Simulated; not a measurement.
# Li3CaP: what a guessed cell relaxes into, part 2 of 2

Aim: relax a trial structure of Li3CaP and see where it ends.

DFT PBE, scalar-relativistic, plane waves, PAW. The steps go on from the part before.

**4. Relaxing again on a mesh for the new cell**

Contents of input.yaml:

```yaml
crystal:
  lattice:
    - [5.5700703697, 2.5e-09, 0.0]
    - [-2.7850351871, 4.8238224398, 0.0]
    - [0.0, 0.0, 7.7304826178]
  atoms:
    - { symbol: Li, position: [0.0, 0.5, 0.5] }
    - { symbol: Li, position: [0.5, 0.5, 0.5] }
    - { symbol: Li, position: [0.5, 0.0, 0.5] }
    - { symbol: Li, position: [0.0, 0.5, 0.0] }
    - { symbol: Li, position: [0.5, 0.5, 0.0] }
    - { symbol: Li, position: [0.5, 0.0, 0.0] }
    - { symbol: Ca, position: [0.0, 0.0, 0.25] }
    - { symbol: Ca, position: [0.0, 0.0, 0.75] }
    - { symbol: P, position: [0.3333333333, 0.6666666667, 0.75] }
    - { symbol: P, position: [0.6666666667, 0.3333333333, 0.25] }
basis:
  ecutwfc: 420
kpoints:
  mp_grid: { grid: [12, 12, 6] }
hamiltonian:
  xc: pbe
scf:
  occupations: { method: gaussian, width: 0.1 }
output:
  forces: true
  stress: true
  eigenvalues: true
  write_density: true
  write_potential: true
  elf: true
  volumetric_format: npy
relax:
  adjacent_minimum: "off"
  f_tol: 0.01
  max_steps: 80
  cell: { stress_tol: 0.05 }
```

On the command line:

```bash
dft run input.yaml --threads 1 --pin off --max-ram 2560MiB --backend cpu --events-out ev --progress --plain --runs-dir out
```

Output:

```text
Warning: RAYON_NUM_THREADS=1 ignored (pool sized by the plan → 1); use --threads N
Engine: dft, aarch64-unknown-linux-gnu
Pseudopotentials: kind: paw
Pseudopotential: Li, paw, valence charge 3, recommended cutoff 420 eV (normal), Li.paw
Pseudopotential: Ca, paw, valence charge 10, recommended cutoff 420 eV (normal), Ca.paw
Pseudopotential: P, paw, valence charge 5, recommended cutoff 420 eV (normal), P.paw
Functional definition: PBE
  parameter kappa = 0.804
  parameter beta = 0.06672455060314922
  exchange = pbe_x(kappa = kappa, mu = beta*pi^2/3)
  correlation = pbe_c(beta = beta)
Crystal: 10 atoms, lattice volume = 207.711 Å³
Basis set: ecut = 420 eV, 4069 PW (Γ), exchange–correlation on 80×80×108 points (8 copies of the dense FFT grid, shifted against one another)
Bands: 34, of which v1, the nominal top of the filled ones, is band 24 counted from 1 (23 counted from 0)
Symmetry: 24 space group operations
Space group: P63/mmc (ITA 194), of the structure as read, at distance tolerance 5.9e-5 Å
k-points: 76 of 864
Non-local potential: Li, projectors of the file, l = 0: 3, l = 1: 2, l = 2: 1
Non-local potential: Ca, projectors of the file, l = 0: 3, l = 1: 2, l = 2: 2
Non-local potential: P, projectors of the file, l = 0: 2, l = 1: 2, l = 2: 2
PAW form: soft (Blöchl's): semilocal exchange-correlation on the pseudo side does not see the compensation charge
PAW one-centre angular grid: Li, 110 points (default); XC on 64 Gauss nodes
PAW one-centre angular grid: Ca, 110 points (default); XC on 64 Gauss nodes
PAW one-centre angular grid: P, 110 points (default); XC on 64 Gauss nodes
Initial density: superposition of atomic densities (neutral atoms: chi_scale 0, normalization atom), corrected by the library's trained network
Initial wavefunctions: pseudopotential atomic-orbital guess
Functional: x = pbe(κ = 0.804, μ = 0.2195149727645171), c = pbe(β = 0.06672455060314922)
SCF iter   1: F=—  HF=-6377.239577 eV  |F-HF|=—  |Δ(HF+E_count)|=         —  Δρ=3.36e-3  dr2=7.26e-2  ethr=1.77e-3  ⟨swp⟩=12.5  Hψ=17531  notcnv=0
preconditioner: auto → Kerker (q_TF=auto, 2.137 Å⁻¹)  [metal: Δε(μ)=0.020 eV  Ē_g=5.582 eV  σ=0.100 eV  W_gap=0.11  n_scr=34 (ndim 8)  ℏωp=11.5 eV  f_vac=0.000  D(μ)=2.42/eV (n_scr^D=8)]
SCF iter   2: F=—  HF=-6377.230312 eV  |F-HF|=—  |Δ(HF+E_count)|=   9.26e-3  Δρ=2.07e-3  dr2=2.93e-2  ethr=1.51e-4  ⟨swp⟩=1.8  Hψ=3397  notcnv=0  defer=11
SCF iter   3: F=—  HF=-6377.223407 eV  |F-HF|=—  |Δ(HF+E_count)|=   6.91e-3  Δρ=4.18e-4  dr2=7.12e-4  ethr=6.11e-5  ⟨swp⟩=2.0  Hψ=2874  notcnv=0  defer=11
SCF iter   4: F=—  HF=-6377.223268 eV  |F-HF|=—  |Δ(HF+E_count)|=   1.38e-4  Δρ=1.64e-4  dr2=1.25e-4  ethr=1.48e-6  ⟨swp⟩=2.0  Hψ=3246  notcnv=0  defer=11
SCF iter   5: F=—  HF=-6377.223260 eV  |F-HF|=—  |Δ(HF+E_count)|=   8.01e-6  Δρ=5.96e-5  dr2=1.97e-5  ethr=2.61e-7  ⟨swp⟩=2.2  Hψ=2790  notcnv=0  defer=11
SCF iter   6: F=—  HF=-6377.223325 eV  |F-HF|=—  |Δ(HF+E_count)|=   6.44e-5  Δρ=1.52e-5  dr2=1.21e-6  ethr=4.11e-8  ⟨swp⟩=2.5  Hψ=3454  notcnv=0  defer=18
SCF iter   7: F=-6377.223325 eV  HF=-6377.223325 eV  |F-HF|=2.58e-9  |Δ(HF+E_count)|=   7.76e-8  Δρ=3.36e-6  dr2=4.30e-8  ethr=2.08e-10  ⟨swp⟩=16.8  Hψ=21867  notcnv=0
SCF 1 converged in 7 iterations: F = -6377.223325 eV  dr2 = 4.30e-8
relax step   1: F+E_penalty+E_count = -6377.22332450 eV  Δ(F+E_penalty+E_count) = +0.000e0 eV  max|allowed force component| = 5.586e-17 eV/Å  Δτ_max = 0.0000 Å  P = +0.009 GPa  Ω = 207.711 Å³  (7 SCF iters, dr2 threshold 1.00e-7 eV, accepted)
Initial density: handed on by an earlier stage of this run
Initial wavefunctions: pseudopotential atomic-orbital guess (no wavefunctions were taken with the density)
iter 1 solved again at ethr=4.50e-7 eV; its pass at ethr=3.10e-3 eV (dr2=2.16e-4 eV) is discarded
SCF iter   1: F=—  HF=-6377.223259 eV  |F-HF|=—  |Δ(HF+E_count)|=         —  Δρ=3.44e-6  dr2=4.31e-8  ethr=4.50e-7  ⟨swp⟩=3.3  Hψ=23516  notcnv=0
eigensolver tolerance schedule: the retry pair's looser diagonalisation over-reported the residual by 5008.90 of it (diagonalisation noise at 2.67 of the residual, at the tolerance the schedule requests for it); recorded, not acted on — ethr = c·dr2/N_el stays at c = 1.0e-1
preconditioner: auto → Kerker (q_TF=auto, 2.137 Å⁻¹)  [metal: Δε(μ)=0.031 eV  Ē_g=5.650 eV  σ=0.100 eV  W_gap=0.17  n_scr=34 (ndim 8)  ℏωp=11.5 eV  f_vac=0.000  D(μ)=2.52/eV (n_scr^D=8)]
SCF iter   2: F=—  HF=-6377.223325 eV  |F-HF|=—  |Δ(HF+E_count)|=   6.58e-5  Δρ=2.40e-6  dr2=2.39e-8  ethr=8.99e-11  ⟨swp⟩=3.6  Hψ=5192  notcnv=0
SCF iter   3: F=—  HF=-6377.223325 eV  |F-HF|=—  |Δ(HF+E_count)|=   4.23e-9  Δρ=1.02e-6  dr2=4.09e-9  ethr=4.98e-11  ⟨swp⟩=2.1  Hψ=3200  notcnv=0
SCF iter   4: F=—  HF=-6377.223325 eV  |F-HF|=—  |Δ(HF+E_count)|=  7.82e-11  Δρ=5.33e-7  dr2=6.40e-10  ethr=8.52e-12  ⟨swp⟩=2.0  Hψ=3017  notcnv=0
SCF iter   5: F=-6377.223325 eV  HF=-6377.223325 eV  |F-HF|=1.27e-11  |Δ(HF+E_count)|=  2.76e-10  Δρ=1.38e-7  dr2=5.28e-11  ethr=1.00e-12  ⟨swp⟩=8.4  Hψ=14491  notcnv=0
SCF 2 converged in 5 iterations: F = -6377.223325 eV  dr2 = 5.28e-11
relax step   2: F+E_penalty+E_count = -6377.22332451 eV  Δ(F+E_penalty+E_count) = -6.170e-9 eV  max|allowed force component| = 5.389e-17 eV/Å  Δτ_max = 0.0000 Å  P = +0.009 GPa  Ω = 207.711 Å³  stress off target by 1.96e-2 GPa  SCF on the basis re-selected at this cell (its energy is not comparable with the rows above)  (5 SCF iters)
basis re-selected at this cell: Δ(F+E_penalty+E_count) = -6.170e-9 eV, ΔP = -0.000 GPa vs the last step (what re-selecting the basis moved, of the pressure what is left beyond the Pulay correction that the steps carried, after the strain that the cell walked since its last selection, with what the two solves' SCF thresholds leave and, on support functions, any second-order correction that the steps lacked; it is no measure of the basis error at this ecutwfc). This SCF's stress stands 1.96e-2 GPa from its target on what of the cell is left free (relax.cell.stress_tol is 5.00e-2 GPa) and its largest allowed force component is 5.39e-17 eV/Å (relax.f_tol is 1.00e-2 eV/Å): within both
SCF converged after 5 iterations
Free energy (F): -6377.223325 eV
Harris-Foulkes:  -6377.223325 eV  (|F-HF|=1.27e-11)
Internal energy: -6377.210702 eV  (E = F + TS)
E sigma→0 (E₀):  -6377.217013 eV
Entropy (-TS):   -0.012623 eV (-1.262 meV/atom)
Fermi energy:    4.444764 eV
--- Per-component energies (eV) ---
  E_band       = -861.672805
  E_kinetic    = 824.023299
  E_local      = -2612.186857  (includes V_loc(G=0)·N_el)
  E_nonlocal   = -4.415093
  E_hartree    = 847.650987
  E_xc         = -459.784417
  E_vxc        = -544.177082  (∫ρ·V_xc dr)
  E_paw        = -2981.445290  (= ΣΔE_a)
  E_vpaw       = -220.219174  (= ΣTr[D̂ρ^β])
  E_aug_tail   = 0.000079  (compensation charges beyond the density's cutoff)
  E_ewald      = -1991.053411
  E_smearing   = -0.012623  (= −TS)
  E_closure    = -0.000000  (closes the sum)
  Σ components = -6377.223325   (vs F -6377.223325, Δ=0.00e0)
--- Forces (eV/Å), atoms counted from 1 ---
  atom   1  Li    -0.00000000    -0.00000000     0.00000000
  atom   2  Li    -0.00000000     0.00000000     0.00000000
  atom   3  Li    -0.00000000    -0.00000000    -0.00000000
  atom   4  Li     0.00000000    -0.00000000    -0.00000000
  atom   5  Li    -0.00000000    -0.00000000     0.00000000
  atom   6  Li    -0.00000000    -0.00000000     0.00000000
  atom   7  Ca     0.00000000    -0.00000000     0.00000000
  atom   8  Ca    -0.00000000     0.00000000     0.00000000
  atom   9  P     -0.00000000    -0.00000000     0.00000000
  atom  10  P      0.00000000     0.00000000     0.00000000
  max |Σ_I F_I| component: 1.62e-17 eV/Å
--- Stress (GPa, compression-positive) ---
        0.019570      -0.000000       0.000000
       -0.000000       0.019570       0.000000
        0.000000       0.000000      -0.012640
  P = ⅓ Tr σ = 0.0088 GPa (0.088 kbar)
--- Band table (eV; the first three rows and the last of 76) ---
  k-point 0: bands = ["-42.1579", "-42.1574", "-42.1315", "-42.1315", "-42.1312", "-42.1312", "-37.2231", "-37.2178", "-18.2535", "-18.2535", "-18.2444", "-18.2444", "-18.2207", "-18.1357", "-5.5741", "-5.5486", "0.9374", "1.4920", "1.8854", "1.8854", "2.0798", "2.0798", "2.7405", "3.4951", "4.8565", "4.8565", "5.3878", "5.3878", "6.1282", "6.4033", "7.2985", "7.5612", "7.5612", "7.8310"]
  k-point 1: bands = ["-42.1579", "-42.1574", "-42.1315", "-42.1315", "-42.1312", "-42.1312", "-37.2228", "-37.2181", "-18.2529", "-18.2529", "-18.2450", "-18.2450", "-18.2150", "-18.1415", "-5.5720", "-5.5500", "0.9331", "1.3695", "1.8975", "1.8975", "2.0657", "2.0657", "2.9820", "3.6296", "4.8898", "4.8898", "5.3484", "5.3484", "5.9497", "6.0236", "7.2356", "7.5732", "7.5732", "7.8133"]
  k-point 2: bands = ["-42.1578", "-42.1575", "-42.1314", "-42.1314", "-42.1312", "-42.1312", "-37.2218", "-37.2191", "-18.2512", "-18.2512", "-18.2467", "-18.2467", "-18.1996", "-18.1571", "-5.5666", "-5.5539", "0.9439", "1.1633", "1.9312", "1.9312", "2.0282", "2.0282", "3.5293", "3.9765", "4.9816", "4.9816", "5.2447", "5.2447", "5.2926", "5.4276", "7.3824", "7.6124", "7.6124", "7.7571"]
  k-point 75: bands = ["-42.1445", "-42.1445", "-42.1445", "-42.1445", "-42.1313", "-42.1313", "-37.2204", "-37.2204", "-18.2517", "-18.2517", "-18.2505", "-18.2505", "-18.1783", "-18.1783", "-5.4439", "-5.4439", "0.9681", "0.9681", "1.1595", "1.1595", "1.8553", "1.8553", "4.3829", "4.3829", "4.9280", "4.9280", "5.1784", "5.1784", "6.7846", "6.7846", "6.9353", "6.9353", "7.7678", "7.7678"]
--- Relaxed structure (1 steps of the walk, 1 accepted, 1 SCFs on fresh bases) ---
  F+E_penalty+E_count = -6377.22332451 eV   max|allowed force component| = 5.389e-17 eV/Å   (the final SCF, on the basis selected at the relaxed cell)
  cell:  # Å, volume = 207.7106 Å³
    - [5.570070369713175, 2.5490381281596566e-9, 0.0]
    - [-2.7850351870641195, 4.82382243976407, 0.0]
    - [0.0, 0.0, 7.7304826178]
  atoms:
    - { symbol: Li, position: [0.0, 0.5, 0.5] }
    - { symbol: Li, position: [0.5000000000000001, 0.5, 0.5] }
    - { symbol: Li, position: [0.5, 5.169878828456423e-26, 0.5] }
    - { symbol: Li, position: [0.0, 0.5, 0.0] }
    - { symbol: Li, position: [0.5000000000000001, 0.5, 0.0] }
    - { symbol: Li, position: [0.5, 5.169878828456423e-26, 0.0] }
    - { symbol: Ca, position: [0.0, 0.0, 0.25] }
    - { symbol: Ca, position: [0.0, 0.0, 0.7500000000000001] }
    - { symbol: P, position: [0.33333333333333337, 0.6666666666666667, 0.7500000000000001] }
    - { symbol: P, position: [0.6666666666666669, 0.3333333333333333, 0.25] }
```

Run time: 88 s. Hardware: 1 thread of Arm Neoverse V1, shared host; peak memory 0.7 GiB.

Relaxation path:

```csv
step,E - E(step 1) (eV/cell),largest force component (eV/Å),pressure (GPa),volume (Å³)
1,0.0000,0.0000,0.01,207.71
2,0.0000,0.0000,0.01,207.71
```

Step 1 is the start. Step 2 repeats the geometry before it on a plane-wave basis chosen anew for that cell, so its energy need not be comparable with the rows above.

|  | before | after | change |
| --- | --- | --- | --- |
| a (Å) | 5.570 | 5.570 | 0.0 % |
| b (Å) | 5.570 | 5.570 | 0.0 % |
| c (Å) | 7.730 | 7.730 | 0.0 % |
| volume (Å³/atom) | 20.77 | 20.77 | 0.0 % |
| shortest distance (Å) | 2.514 | 2.514 | 0.0 % |
| space group (0.01 Å) | P6_3/mmc | P6_3/mmc | same |

Forces and stress were held to the start's 24 operations: a distortion of lower symmetry was not tested.

Density in a lattice plane of the grid's cell (edges 5.57 and 7.73 Å, at 0.000 of the third edge), which holds Li and Ca.

Ten even steps from ' ' (0.06 e/Å³) to '@' (9.46 e/Å³):
```
                ..::..              
                                    
..                                  
++--..                          ..--
##++::                          ::++
++--..                          ..--
..                                  
                                    
                ..--..              
                ==@@==              
                ..--..              
                                    
..                                  
++--..                          ..--
##++::                          ::++
++--..                          ..--
..                                  
                                    
                ..::..              
                ==@@==              
```
Columns run along the first of these edges and rows up along the second, over one cell in 18 and 20 even steps from the bottom left corner. Atoms in the plane (fractional): Li at (0.50, 0.50), Li at (0.50, 0.00), Ca at (0.00, 0.25), Ca at (0.00, 0.75).

ELF in the same plane.

Ten even steps from '0' (0.02) to '9' (0.97):
```
345553005840035554
110012100000121001
773001233333210037
888300355555300388
788500356665300588
888300355555300388
763001233333210036
110122100000122101
445553005750035554
888863019991036888
445553005750035554
110122100000122101
763001233333210036
888300355555300388
788500356665300588
888300355555300388
773001233333210037
110012100000121001
345553004850035554
888873019991037888
```
Columns run along the first of these edges and rows up along the second, over one cell in 18 and 20 even steps from the bottom left corner. Atoms in the plane (fractional): Li at (0.50, 0.50), Li at (0.50, 0.00), Ca at (0.00, 0.25), Ca at (0.00, 0.75).

Both are smooth fields of the valence electrons: close to the nuclei they are not physical.

Outside the cores ELF peaks at 0.85 in the shell around P, 1.0 Å from P; 0.85 between the atoms, 1.9 Å from Ca.

**5. Variant: basis.precision f64, eigensolver.kind davidson**

input.yaml, as its differences from that of step 4:

```diff
@@ -18,2 +18,3 @@
   ecutwfc: 420
+  precision: f64
 kpoints:
@@ -24,14 +25,6 @@
   occupations: { method: gaussian, width: 0.1 }
+  eigensolver: { kind: davidson }
 output:
   forces: true
+  eigenvalues: true
   stress: true
-  eigenvalues: true
-  write_density: true
-  write_potential: true
-  elf: true
-  volumetric_format: npy
-relax:
-  adjacent_minimum: "off"
-  f_tol: 0.01
-  max_steps: 80
-  cell: { stress_tol: 0.05 }
```

On the command line:

```bash
dft run input.yaml --threads 1 --pin off --max-ram 2560MiB --backend cpu --events-out ev --progress --plain --runs-dir out
```

Output, shortened:

```text
Warning: RAYON_NUM_THREADS=1 ignored (pool sized by the plan → 1); use --threads N
[...]
[... 5 set-up lines as earlier in the session ...]
[...]
Crystal: 10 atoms, lattice volume = 207.711 Å³
[...]
  atom   5  Li    -0.00000000    -0.00000000     0.00000000
  atom   6  Li    -0.00000000     0.00000000     0.00000000
  atom   7  Ca     0.00000000    -0.00000000     0.00000000
  atom   8  Ca     0.00000000     0.00000000     0.00000000
[...]
--- Stress (GPa, compression-positive) ---
        0.019561      -0.000000       0.000000
        0.000000       0.019561       0.000000
        0.000000       0.000000      -0.012604
  P = ⅓ Tr σ = 0.0088 GPa (0.088 kbar)
--- Band table (eV; the first three rows and the last of 76) ---
[...]
```

Run time: 54 s. Hardware: 1 thread of Arm Neoverse V1, shared host; peak memory 0.59 GiB.

```tsv
run	ending	energy change	pressure (GPa)	gap (eV)	force (eV/Å)	cycles	time
step 4	converged	0	0.0	0.00	0.00	-	88 s
variant	converged	0.0 meV/atom	0.0	0.00	0.00	8	54 s
```

With the changed arithmetic precision and solver the energy agrees within 0.5 meV/atom.

**6. Summary of results**

The summary covers parts 1 to 2. Changes of volume or cell count from the first structure of part 1.

| quantity | value |
| --- | --- |
| symmetry at the end (tolerance 0.05 Å) | space group P6_3/mmc (No. 194) |
| conventional cell | a = 5.570 Å, b = 5.570 Å, c = 7.730 Å, α = 90.00°, β = 90.00°, γ = 120.00° |
| volume | 20.77 Å³/atom |
| energy over the elements, black P | -0.40 eV/atom |
| gap on the mesh | none (metal) |

The space group P6_3/mmc (No. 194) is kept, and the volume per atom shrinks by 4.2 % from the first guess. A negative formation energy is needed for stability but isn't enough; other structures and compounds were not set against it here. No finished test with a distortion of lower symmetry is shown, so the end may be a saddle point.
